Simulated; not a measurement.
# ReBr5: one candidate of a structure search, part 3 of 4

Where does this trial cell of ReBr5 go when cell and atoms are let free?

DFT PBE, scalar-relativistic, plane waves, PAW. Earlier steps stand in the parts before.

## (4) Relaxing again on a mesh for the new cell

Contents of input.yaml:

```yaml
crystal:
  lattice:
    - [5.4832410029, 0.0, 0.0]
    - [-2.7416205014, 4.7486260036, 0.0]
    - [0.0, 0.0, 8.7567610651]
  atoms:
    - { symbol: Re, position: [0.0, 0.0, 0.0], spin: 4.52 }
    - { symbol: Br, position: [0.5, 0.0, 0.5] }
    - { symbol: Br, position: [0.5, 0.5, 0.5] }
    - { symbol: Br, position: [0.0, 0.5, 0.5] }
    - { symbol: Br, position: [0.3333333333, 0.6666666667, 0.0] }
    - { symbol: Br, position: [0.6666666667, 0.3333333333, 0.0] }
basis:
  ecutwfc: 420
kpoints:
  mp_grid: { grid: [12, 12, 4] }
hamiltonian:
  xc: pbe
scf:
  occupations: { method: gaussian, width: 0.1 }
output:
  forces: true
  stress: true
  eigenvalues: true
  populations: true
magnetization:
  spin_polarized: true
relax:
  adjacent_minimum: "off"
  f_tol: 0.01
  max_steps: 80
  cell: { stress_tol: 0.05 }
```

Launch:

```console
$ dft run input.yaml --threads 1 --pin off --max-ram 2560MiB --backend cpu --events-out ev --progress --plain --runs-dir out
```

Output:

```text
Warning: RAYON_NUM_THREADS=1 ignored (pool sized by the plan → 1); use --threads N
Engine: dft, aarch64-unknown-linux-gnu
Pseudopotentials: kind: paw
Pseudopotential: Re, paw, valence charge 15, recommended cutoff 420 eV (normal), Re.paw
Pseudopotential: Br, paw, valence charge 7, recommended cutoff 420 eV (normal), Br.paw
Functional definition: PBE
  parameter kappa = 0.804
  parameter beta = 0.06672455060314922
  exchange = pbe_x(kappa = kappa, mu = beta*pi^2/3)
  correlation = pbe_c(beta = beta)
Crystal: 6 atoms, lattice volume = 228.007 Å³
Basis set: ecut = 420 eV, 4451 PW (Γ), exchange–correlation on 80×80×120 points (8 copies of the dense FFT grid, shifted against one another)
Bands: 34, of which v1, the nominal top of the filled ones, is band 25 counted from 1 (24 counted from 0)
Symmetry: 24 space group operations
Space group: P6/mmm (ITA 191), of the structure as read, at distance tolerance 6.1e-5 Å
Magnetic group: BNS 191.233 (UNI 1463), of the structure as read, at distance tolerance 6.1e-5 Å
k-points: 57 of 576
Non-local potential: Re, projectors of the file, l = 0: 3, l = 1: 2, l = 2: 2, l = 3: 1
Non-local potential: Br, projectors of the file, l = 0: 2, l = 1: 2, l = 2: 2
PAW form: soft (Blöchl's): semilocal exchange-correlation on the pseudo side does not see the compensation charge
PAW one-centre angular grid: Re, 590 points (default); XC on 64 Gauss nodes
PAW one-centre angular grid: Br, 110 points (default); XC on 64 Gauss nodes
Starting moments: Σ|m| = 4.52 μB on 1 of 6 sites
Initial wavefunctions: pseudopotential atomic-orbital guess
Functional: x = pbe(κ = 0.804, μ = 0.2195149727645171), c = pbe(β = 0.06672455060314922)
SCF iter   1: F=—  HF=-24780.819713 eV  |F-HF|=—  |Δ(HF+E_count)|=         —  Δρ=2.86e-2 (↑2.79e-2 ↓2.86e-2)  dr2=3.53e1  dr2_m=9.15e-2  M=4.715 μB ∫|m|=4.725 μB  β_m=0.30  ethr=3.10e-3  ⟨swp⟩=7.6  Hψ=18363  notcnv=0
Mixer restart at iter 1: flushing history
preconditioner: auto → none  [metal: Δε(μ)=0.005 eV  Ē_g=8.291 eV  σ=0.100 eV  W_gap=0.03  n_scr=34 (ndim 8)  ℏωp=15.9 eV  f_vac=0.159  D(μ)=9.79/eV (n_scr^D=96)  sad-step TF]
SCF iter   2: F=—  HF=-24779.252779 eV  |F-HF|=—  |Δ(HF+E_count)|=    1.57e0  Δρ=1.73e-2 (↑1.61e-2 ↓1.73e-2)  dr2=1.38e1  dr2_m=3.82e-2  M=4.650 μB ∫|m|=4.659 μB  β_m=0.51  ethr=3.10e-3  ⟨swp⟩=2.5  Hψ=7501  notcnv=0  defer=314
SCF iter   3: F=—  HF=-24778.318548 eV  |F-HF|=—  |Δ(HF+E_count)|=   9.34e-1  Δρ=1.41e-2 (↑1.28e-2 ↓1.41e-2)  dr2=3.78e0  dr2_m=1.40e-1  M=4.297 μB ∫|m|=4.844 μB  β_m=0.42  ethr=3.10e-3  ⟨swp⟩=2.9  Hψ=7804  notcnv=0  defer=293
SCF iter   4: F=—  HF=-24778.213069 eV  |F-HF|=—  |Δ(HF+E_count)|=   1.05e-1  Δρ=8.89e-3 (↑3.67e-3 ↓8.89e-3)  dr2=6.29e-1  dr2_m=4.23e-2  M=4.743 μB ∫|m|=4.835 μB  β_m=0.41  ethr=3.10e-3  ⟨swp⟩=2.1  Hψ=5020  notcnv=0  defer=301
SCF iter   5: F=—  HF=-24778.288558 eV  |F-HF|=—  |Δ(HF+E_count)|=   7.55e-2  Δρ=4.59e-3 (↑2.60e-3 ↓4.59e-3)  dr2=2.22e-1  dr2_m=1.67e-2  M=4.732 μB ∫|m|=4.846 μB  β_m=0.47  ethr=1.26e-3  ⟨swp⟩=2.3  Hψ=5524  notcnv=0  defer=322
SCF iter   6: F=—  HF=-24778.306776 eV  |F-HF|=—  |Δ(HF+E_count)|=         —  Δρ=1.99e-3 (↑1.80e-3 ↓1.99e-3)  dr2=8.66e-3  dr2_m=5.67e-3  M=4.882 μB ∫|m|=4.930 μB  β_m=0.47  ethr=4.45e-4  ⟨swp⟩=2.1  Hψ=5177  notcnv=0  defer=312
Mixer restart at iter 6: flushing history
SCF iter   7: F=—  HF=-24778.313956 eV  |F-HF|=—  |Δ(HF+E_count)|=   7.18e-3  Δρ=1.09e-3 (↑9.12e-4 ↓1.09e-3)  dr2=1.53e-2  dr2_m=1.31e-3  M=4.831 μB ∫|m|=4.901 μB  β_m=0.47  ethr=1.73e-5  ⟨swp⟩=2.0  Hψ=6577  notcnv=0  defer=319
SCF iter   8: F=—  HF=-24778.318761 eV  |F-HF|=—  |Δ(HF+E_count)|=   4.80e-3  Δρ=1.77e-3 (↑1.77e-3 ↓1.01e-3)  dr2=5.46e-2  dr2_m=2.19e-3  M=4.946 μB ∫|m|=4.974 μB  β_m=0.11  ethr=1.73e-5  ⟨swp⟩=2.5  Hψ=6179  notcnv=0  defer=319  recentre
SCF iter   9: F=—  HF=-24778.313341 eV  |F-HF|=—  |Δ(HF+E_count)|=   5.42e-3  Δρ=8.30e-4 (↑6.70e-4 ↓8.30e-4)  dr2=1.49e-3  dr2_m=9.53e-4  M=4.859 μB ∫|m|=4.917 μB  β_m=0.17  ethr=1.73e-5  ⟨swp⟩=1.7  Hψ=4719  notcnv=0  defer=315
SCF iter  10: F=—  HF=-24778.314872 eV  |F-HF|=—  |Δ(HF+E_count)|=   1.53e-3  Δρ=3.80e-4 (↑3.80e-4 ↓3.71e-4)  dr2=3.25e-4  dr2_m=2.47e-4  M=4.874 μB ∫|m|=4.925 μB  β_m=0.28  ethr=2.98e-6  ⟨swp⟩=2.0  Hψ=6275  notcnv=0  defer=316
SCF iter  11: F=—  HF=-24778.315441 eV  |F-HF|=—  |Δ(HF+E_count)|=   5.69e-4  Δρ=9.14e-5 (↑9.14e-5 ↓4.23e-5)  dr2=1.64e-4  dr2_m=4.89e-6  M=4.873 μB ∫|m|=4.924 μB  β_m=0.37  ethr=6.50e-7  ⟨swp⟩=2.1  Hψ=6647  notcnv=0  defer=316
SCF iter  12: F=—  HF=-24778.315431 eV  |F-HF|=—  |Δ(HF+E_count)|=   1.00e-5  Δρ=2.25e-5 (↑2.25e-5 ↓1.91e-5)  dr2=2.15e-6  dr2_m=6.41e-7  M=4.870 μB ∫|m|=4.922 μB  β_m=0.58  ethr=3.28e-7  ⟨swp⟩=1.0  Hψ=3876  notcnv=0  defer=316
SCF iter  13: F=—  HF=-24778.315426 eV  |F-HF|=—  |Δ(HF+E_count)|=   4.52e-6  Δρ=1.04e-5 (↑5.74e-6 ↓1.04e-5)  dr2=1.48e-6  dr2_m=6.26e-8  M=4.869 μB ∫|m|=4.921 μB  β_m=0.53  ethr=4.30e-9  ⟨swp⟩=2.2  Hψ=5931  notcnv=0  defer=316
SCF iter  14: F=—  HF=-24778.315426 eV  |F-HF|=—  |Δ(HF+E_count)|=   1.22e-7  Δρ=3.46e-6 (↑3.46e-6 ↓3.14e-6)  dr2=1.33e-7  dr2_m=1.68e-8  M=4.869 μB ∫|m|=4.921 μB  β_m=0.57  ethr=2.96e-9  ⟨swp⟩=1.4  Hψ=4012  notcnv=0  defer=316
SCF iter  15: F=-24778.315426 eV  HF=-24778.315426 eV  |F-HF|=2.50e-8  |Δ(HF+E_count)|=   1.35e-8  Δρ=1.21e-6 (↑1.00e-6 ↓1.21e-6)  dr2=2.87e-8  dr2_m=1.44e-9  M=4.869 μB ∫|m|=4.921 μB  ethr=2.00e-10  ⟨swp⟩=10.5  Hψ=19272  notcnv=0
SCF 1 converged in 15 iterations: F = -24778.315426 eV  dr2 = 2.87e-8
relax step   1: F+E_penalty+E_count = -24778.31542620 eV  Δ(F+E_penalty+E_count) = +0.000e0 eV  max|allowed force component| = 4.379e-16 eV/Å  Δτ_max = 0.0000 Å  P = +0.132 GPa  Ω = 228.007 Å³  (15 SCF iters, dr2 threshold 1.00e-7 eV, accepted)
Crystal: 6 atoms, lattice volume = 228.903 Å³
Basis set: ecut = 420 eV, 4463 PW (Γ), exchange–correlation on 80×80×120 points (8 copies of the dense FFT grid, shifted against one another)
Initial density: handed on by an earlier stage of this run
Starting moments: Σ|m| = 4.52 μB on 1 of 6 sites; this step starts from the density that it was given
Initial wavefunctions: those handed on with the density
iter 1 solved again at ethr=5.29e-7 eV; its pass at ethr=3.10e-3 eV (dr2=2.65e-4 eV) is discarded
SCF iter   1: F=—  HF=-24778.315745 eV  |F-HF|=—  |Δ(HF+E_count)|=         —  Δρ=1.88e-4 (↑1.42e-4 ↓1.88e-4)  dr2=2.46e-4  dr2_m=4.33e-5  M=4.865 μB ∫|m|=4.922 μB  β_m=0.65  ethr=5.29e-7  ⟨swp⟩=3.0  Hψ=19772  notcnv=0
preconditioner: auto → none  [metal: Δε(μ)=0.089 eV  Ē_g=8.759 eV  σ=0.100 eV  W_gap=0.45  n_scr=34 (ndim 8)  ℏωp=15.9 eV  f_vac=0.180  D(μ)=2.49/eV (n_scr^D=8)]
SCF iter   2: F=—  HF=-24778.315974 eV  |F-HF|=—  |Δ(HF+E_count)|=   2.29e-4  Δρ=2.76e-4 (↑2.76e-4 ↓1.51e-4)  dr2=1.41e-3  dr2_m=5.20e-5  M=4.881 μB ∫|m|=4.932 μB  β_m=0.24  ethr=4.92e-7  ⟨swp⟩=2.1  Hψ=5535  notcnv=0  recentre
SCF iter   3: F=—  HF=-24778.315833 eV  |F-HF|=—  |Δ(HF+E_count)|=   1.41e-4  Δρ=1.12e-4 (↑1.12e-4 ↓1.05e-4)  dr2=1.10e-4  dr2_m=1.93e-5  M=4.866 μB ∫|m|=4.923 μB  β_m=0.26  ethr=4.92e-7  ⟨swp⟩=2.2  Hψ=5555  notcnv=0
SCF iter   4: F=—  HF=-24778.315827 eV  |F-HF|=—  |Δ(HF+E_count)|=   5.87e-6  Δρ=6.32e-5 (↑6.32e-5 ↓4.86e-5)  dr2=2.81e-6  dr2_m=6.13e-6  M=4.869 μB ∫|m|=4.925 μB  β_m=0.38  ethr=2.20e-7  ⟨swp⟩=1.5  Hψ=4338  notcnv=0
SCF iter   5: F=—  HF=-24778.315829 eV  |F-HF|=—  |Δ(HF+E_count)|=   2.21e-6  Δρ=1.34e-5 (↑1.34e-5 ↓9.96e-6)  dr2=3.06e-7  dr2_m=2.45e-7  M=4.869 μB ∫|m|=4.925 μB  β_m=0.57  ethr=5.62e-9  ⟨swp⟩=2.0  Hψ=6657  notcnv=0
SCF iter   6: F=—  HF=-24778.315829 eV  |F-HF|=—  |Δ(HF+E_count)|=   2.81e-7  Δρ=1.54e-6 (↑1.54e-6 ↓7.74e-7)  dr2=1.60e-8  dr2_m=1.15e-9  M=4.869 μB ∫|m|=4.925 μB  β_m=0.60  ethr=6.12e-10  ⟨swp⟩=2.0  Hψ=6375  notcnv=0
SCF iter   7: F=-24778.315829 eV  HF=-24778.315829 eV  |F-HF|=3.80e-8  |Δ(HF+E_count)|=   2.84e-8  Δρ=1.60e-6 (↑1.60e-6 ↓1.05e-6)  dr2=4.17e-8  dr2_m=8.21e-10  M=4.869 μB ∫|m|=4.925 μB  ethr=3.19e-11  ⟨swp⟩=1.8  Hψ=11347  notcnv=0
SCF 2 converged in 7 iterations: F = -24778.315829 eV  dr2 = 4.17e-8
relax step   2: F+E_penalty+E_count = -24778.31582939 eV  Δ(F+E_penalty+E_count) = -4.032e-4 eV  max|allowed force component| = 3.670e-16 eV/Å  Δτ_max = 0.0000 Å  P = -0.033 GPa  Ω = 228.903 Å³  energy of the carried Pulay correction = -8.298e-5 eV  (7 SCF iters, dr2 threshold 1.03e-7 eV, accepted)
Initial wavefunctions: pseudopotential atomic-orbital guess (no wavefunctions were taken with the density)
iter 1 solved again at ethr=3.87e-7 eV; its pass at ethr=3.10e-3 eV (dr2=1.94e-4 eV) is discarded
SCF iter   1: F=—  HF=-24778.315818 eV  |F-HF|=—  |Δ(HF+E_count)|=         —  Δρ=4.04e-6 (↑4.04e-6 ↓2.42e-6)  dr2=8.45e-9  dr2_m=2.70e-9  M=4.869 μB ∫|m|=4.925 μB  β_m=0.65  ethr=3.87e-7  ⟨swp⟩=3.9  Hψ=30346  notcnv=0
eigensolver tolerance schedule: the retry pair's looser diagonalisation over-reported the residual by 22913.34 of it (diagonalisation noise at an unbounded share of the residual, at the tolerance the schedule requests for it); recorded, not acted on — ethr = c·dr2/N_el stays at c = 1.0e-1
preconditioner: auto → none  [metal: Δε(μ)=0.084 eV  Ē_g=8.757 eV  σ=0.100 eV  W_gap=0.43  n_scr=34 (ndim 8)  ℏωp=15.9 eV  f_vac=0.180  D(μ)=2.54/eV (n_scr^D=8)]
SCF iter   2: F=—  HF=-24778.315912 eV  |F-HF|=—  |Δ(HF+E_count)|=   9.33e-5  Δρ=1.46e-6 (↑1.46e-6 ↓1.12e-6)  dr2=7.37e-9  dr2_m=3.64e-10  M=4.869 μB ∫|m|=4.925 μB  β_m=0.52  ethr=1.69e-11  ⟨swp⟩=4.1  Hψ=10718  notcnv=0
SCF iter   3: F=—  HF=-24778.315912 eV  |F-HF|=—  |Δ(HF+E_count)|=   3.13e-7  Δρ=1.50e-6 (↑1.50e-6 ↓8.34e-7)  dr2=3.67e-8  dr2_m=6.60e-10  M=4.869 μB ∫|m|=4.925 μB  β_m=0.36  ethr=1.47e-11  ⟨swp⟩=2.0  Hψ=5534  notcnv=0  recentre
SCF iter   4: F=—  HF=-24778.315912 eV  |F-HF|=—  |Δ(HF+E_count)|=   1.67e-7  Δρ=2.66e-7 (↑2.59e-7 ↓2.66e-7)  dr2=4.30e-10  dr2_m=3.88e-11  M=4.869 μB ∫|m|=4.925 μB  β_m=0.39  ethr=1.47e-11  ⟨swp⟩=2.1  Hψ=5114  notcnv=0
SCF iter   5: F=—  HF=-24778.315912 eV  |F-HF|=—  |Δ(HF+E_count)|=   6.86e-9  Δρ=1.07e-7 (↑1.07e-7 ↓8.68e-8)  dr2=1.43e-11  dr2_m=1.38e-11  M=4.869 μB ∫|m|=4.925 μB  β_m=0.63  ethr=1.00e-12  ⟨swp⟩=2.0  Hψ=5683  notcnv=0
SCF iter   6: F=—  HF=-24778.315912 eV  |F-HF|=—  |Δ(HF+E_count)|=  2.91e-10  Δρ=5.73e-8 (↑4.88e-8 ↓5.73e-8)  dr2=6.11e-11  dr2_m=1.48e-12  M=4.869 μB ∫|m|=4.925 μB  β_m=0.56  ethr=1.00e-12  ⟨swp⟩=1.0  Hψ=3876  notcnv=0
SCF iter   7: F=-24778.315912 eV  HF=-24778.315912 eV  |F-HF|=1.09e-11  |Δ(HF+E_count)|=  1.82e-11  Δρ=1.55e-8 (↑1.55e-8 ↓1.37e-8)  dr2=7.09e-13  dr2_m=1.73e-13  M=4.869 μB ∫|m|=4.925 μB  ethr=1.00e-12  ⟨swp⟩=3.2  Hψ=12453  notcnv=0
SCF 3 converged in 7 iterations: F = -24778.315912 eV  dr2 = 7.09e-13
relax step   3: F+E_penalty+E_count = -24778.31591204 eV  Δ(F+E_penalty+E_count) = -8.265e-5 eV  max|allowed force component| = 3.608e-16 eV/Å  Δτ_max = 0.0000 Å  P = -0.033 GPa  Ω = 228.903 Å³  stress off target by 4.52e-2 GPa  SCF on the basis re-selected at this cell (its energy is not comparable with the rows above)  (7 SCF iters)
basis re-selected at this cell: Δ(F+E_penalty+E_count) = -8.265e-5 eV, ΔP = -0.000 GPa vs the last step (what re-selecting the basis moved, of the pressure what is left beyond the Pulay correction that the steps carried, after the strain that the cell walked since its last selection, with what the two solves' SCF thresholds leave and, on support functions, any second-order correction that the steps lacked; it is no measure of the basis error at this ecutwfc). This SCF's stress stands 4.52e-2 GPa from its target on what of the cell is left free (relax.cell.stress_tol is 5.00e-2 GPa) and its largest allowed force component is 3.61e-16 eV/Å (relax.f_tol is 1.00e-2 eV/Å): within both
SCF converged after 7 iterations
Magnetization: 4.8689 μB (27.4345 up, 22.5655 down)
Absolute magnetization: 4.9254 μB (∫|ρ↑−ρ↓|, with the PAW one-centre terms)
Spin contamination: 0.1072 ħ² per cell (⟨S²⟩ above its minimum at these occupations)
Per-site moments (μB) at R_I (Å): [(4.115951131635483, 1.3086868413474726), (0.002102498080934864, 1.1333560502053266), (0.002102498080934663, 1.1333560502053266), (0.0021024980809349106, 1.1333560502053266), (0.02693049378169404, 1.3086868413474726), (0.02693049378169411, 1.3086868413474726)]
Free energy (F): -24778.315912 eV
Harris-Foulkes:  -24778.315912 eV  (|F-HF|=1.09e-11)
Internal energy: -24778.303207 eV  (E = F + TS)
E sigma→0 (E₀):  -24778.309560 eV
Entropy (-TS):   -0.012705 eV (-2.118 meV/atom)
Fermi energy:    2.761135 eV
--- Per-component energies (eV) ---
  E_band       = -518.329220
  E_kinetic    = 1190.435406
  E_local      = -3451.153875  (includes V_loc(G=0)·N_el)
  E_nonlocal   = 409.431340
  E_hartree    = 1171.268837
  E_xc         = -1712.414597
  E_vxc        = -804.381798  (∫ρ·V_xc dr)
  E_paw        = -19896.406456  (= ΣΔE_a)
  E_vpaw       = -205.197918  (= ΣTr[D̂ρ^β])
  E_aug_tail   = -0.000078  (compensation charges beyond the density's cutoff)
  E_ewald      = -2489.463783
  E_smearing   = -0.012705  (= −TS)
  E_closure    = 0.000000  (closes the sum)
  Σ components = -24778.315912   (vs F -24778.315912, Δ=0.00e0)
--- Forces (eV/Å), atoms counted from 1 ---
  atom   1  Re    -0.00000000    -0.00000000     0.00000000
  atom   2  Br     0.00000000    -0.00000000     0.00000000
  atom   3  Br     0.00000000     0.00000000     0.00000000
  atom   4  Br    -0.00000000    -0.00000000     0.00000000
  atom   5  Br    -0.00000000    -0.00000000    -0.00000000
  atom   6  Br     0.00000000     0.00000000     0.00000000
  max |Σ_I F_I| component: 5.55e-17 eV/Å
--- Stress (GPa, compression-positive) ---
       -0.045209       0.000000      -0.000000
        0.000000      -0.045209      -0.000000
       -0.000000      -0.000000      -0.008348
  P = ⅓ Tr σ = -0.0329 GPa (-0.329 kbar)
--- Band table (eV; the first three rows and the last of 114) ---
  k-point 0 ↑: bands = ["-78.8135", "-41.1252", "-40.8626", "-40.8626", "-13.9869", "-12.4656", "-11.2264", "-11.2264", "-11.2196", "-4.5617", "-2.0035", "-2.0035", "-1.9543", "-1.9543", "-1.3839", "-0.1077", "0.1958", "0.3090", "0.3090", "0.7019", "0.7019", "1.2005", "1.2668", "1.2873", "1.2873", "2.0399", "2.0399", "3.6838", "4.6381", "4.6381", "6.8111", "7.0915", "8.3458", "9.0011"]
  k-point 1 ↑: bands = ["-78.8135", "-41.1252", "-40.8627", "-40.8627", "-13.9868", "-12.4659", "-11.2264", "-11.2264", "-11.2196", "-4.5620", "-2.0043", "-2.0043", "-1.9544", "-1.9544", "-1.3365", "-0.2098", "0.2215", "0.3101", "0.3101", "0.7011", "0.7011", "1.2041", "1.2817", "1.2898", "1.2898", "2.0413", "2.0413", "3.6838", "4.6382", "4.6382", "6.3256", "7.8672", "8.5528", "8.9414"]
  k-point 2 ↑: bands = ["-78.8135", "-41.1252", "-40.8626", "-40.8626", "-13.9867", "-12.4662", "-11.2264", "-11.2264", "-11.2195", "-4.5623", "-2.0050", "-2.0050", "-1.9545", "-1.9545", "-1.2823", "-0.3086", "0.2382", "0.3111", "0.3111", "0.7002", "0.7002", "1.2077", "1.2923", "1.2923", "1.2957", "2.0428", "2.0428", "3.6838", "4.6384", "4.6384", "6.1216", "8.2741", "8.8894", "8.8894"]
  k-point 56 ↓: bands = ["-76.9232", "-38.5076", "-38.4195", "-38.4195", "-12.8996", "-12.8996", "-11.8504", "-11.8504", "-11.3306", "-2.3452", "-1.6914", "-1.6914", "-1.0456", "-0.2827", "-0.2827", "-0.1072", "-0.1072", "0.3955", "0.3955", "1.1701", "1.6252", "1.6252", "2.0581", "2.5976", "3.4644", "3.4644", "3.5059", "3.7059", "3.7059", "4.6359", "6.9684", "9.6577", "9.6577", "9.7910"]
--- Relaxed structure (2 steps of the walk, 2 accepted, 1 SCFs on fresh bases) ---
  F+E_penalty+E_count = -24778.31591204 eV   max|allowed force component| = 3.608e-16 eV/Å   (the final SCF, on the basis selected at the relaxed cell)
  cell:  # Å, volume = 228.9030 Å³
    - [5.4950596373591605, -2.8929825965899812e-11, 1.795659099266013e-19]
    - [-2.747529818654526, 4.7588612412780025, -8.978295496248295e-20]
    - [2.8676758286389733e-19, -2.576545572594893e-33, 8.753384488154856]
  atoms:
    - { symbol: Re, position: [1.2516529657610059e-34, -5.407683381529676e-35, 3.255711789900008e-51] }
    - { symbol: Br, position: [0.5, -4.040551373223729e-28, 0.49999999999999994] }
    - { symbol: Br, position: [0.4999999999999999, 0.5000000000000001, 0.49999999999999994] }
    - { symbol: Br, position: [-2.609321843525828e-20, 0.5, 0.49999999999999994] }
    - { symbol: Br, position: [0.33333333333333326, 0.6666666666666667, -8.790833411871633e-35] }
    - { symbol: Br, position: [0.6666666666666666, 0.3333333333333333, 8.726870060504662e-35] }
--- Löwdin populations: 6 sites ---
  site symbol       q [e]    m [muB]
     0     Re     14.0833     4.7590
     1     Br      7.0045     0.0015
     2     Br      7.0045     0.0015
     3     Br      7.0045     0.0015
     4     Br      7.3298     0.0336
     5     Br      7.3298     0.0336
  spilling = 0.004870 (of n_electrons = 50.000000)
```

Run time: 5.3 min. Hardware: 1 thread of Arm Neoverse N1, shared host; peak memory 0.89 GiB.

The steps of the relaxation:

| step | energy from step 1 (eV/cell) | largest force component (eV/Å) | pressure (GPa) | volume (Å³) |
| --- | --- | --- | --- | --- |
| 1 | 0.0000 | 0.0000 | 0.13 | 228.01 |
| 2 | -0.0004 | 0.0000 | -0.03 | 228.90 |
| 3 | -0.0005 | 0.0000 | -0.03 | 228.90 |

Step 1 is the start. Step 3 repeats the geometry before it on a plane-wave basis chosen anew for that cell, so its energy need not be comparable with the rows above.

|  | before | after | change |
| --- | --- | --- | --- |
| a (Å) | 5.483 | 5.495 | +0.2 % |
| b (Å) | 5.483 | 5.495 | +0.2 % |
| c (Å) | 8.757 | 8.753 | 0.0 % |
| volume (Å³/atom) | 38.00 | 38.15 | +0.4 % |
| shortest distance (Å) | 2.742 | 2.748 | +0.2 % |
| space group (0.01 Å) | P6/mmm | P6/mmm | same |

The run keeps the 24 symmetry operations of the start, so it could not have lowered the symmetry.

Site by site:

```csv
atom,moment in the atom's sphere (μB),Löwdin electrons
Re1,4.12,14.08
Br2,0.00,7.00
Br3,0.00,7.00
Br4,0.00,7.00
Br5,0.03,7.33
Br6,0.03,7.33
```

The Löwdin counts miss 0.24 of the 50 electrons, which the atomic orbitals do not span, so they are no charges.

[end of part 3 of 4]
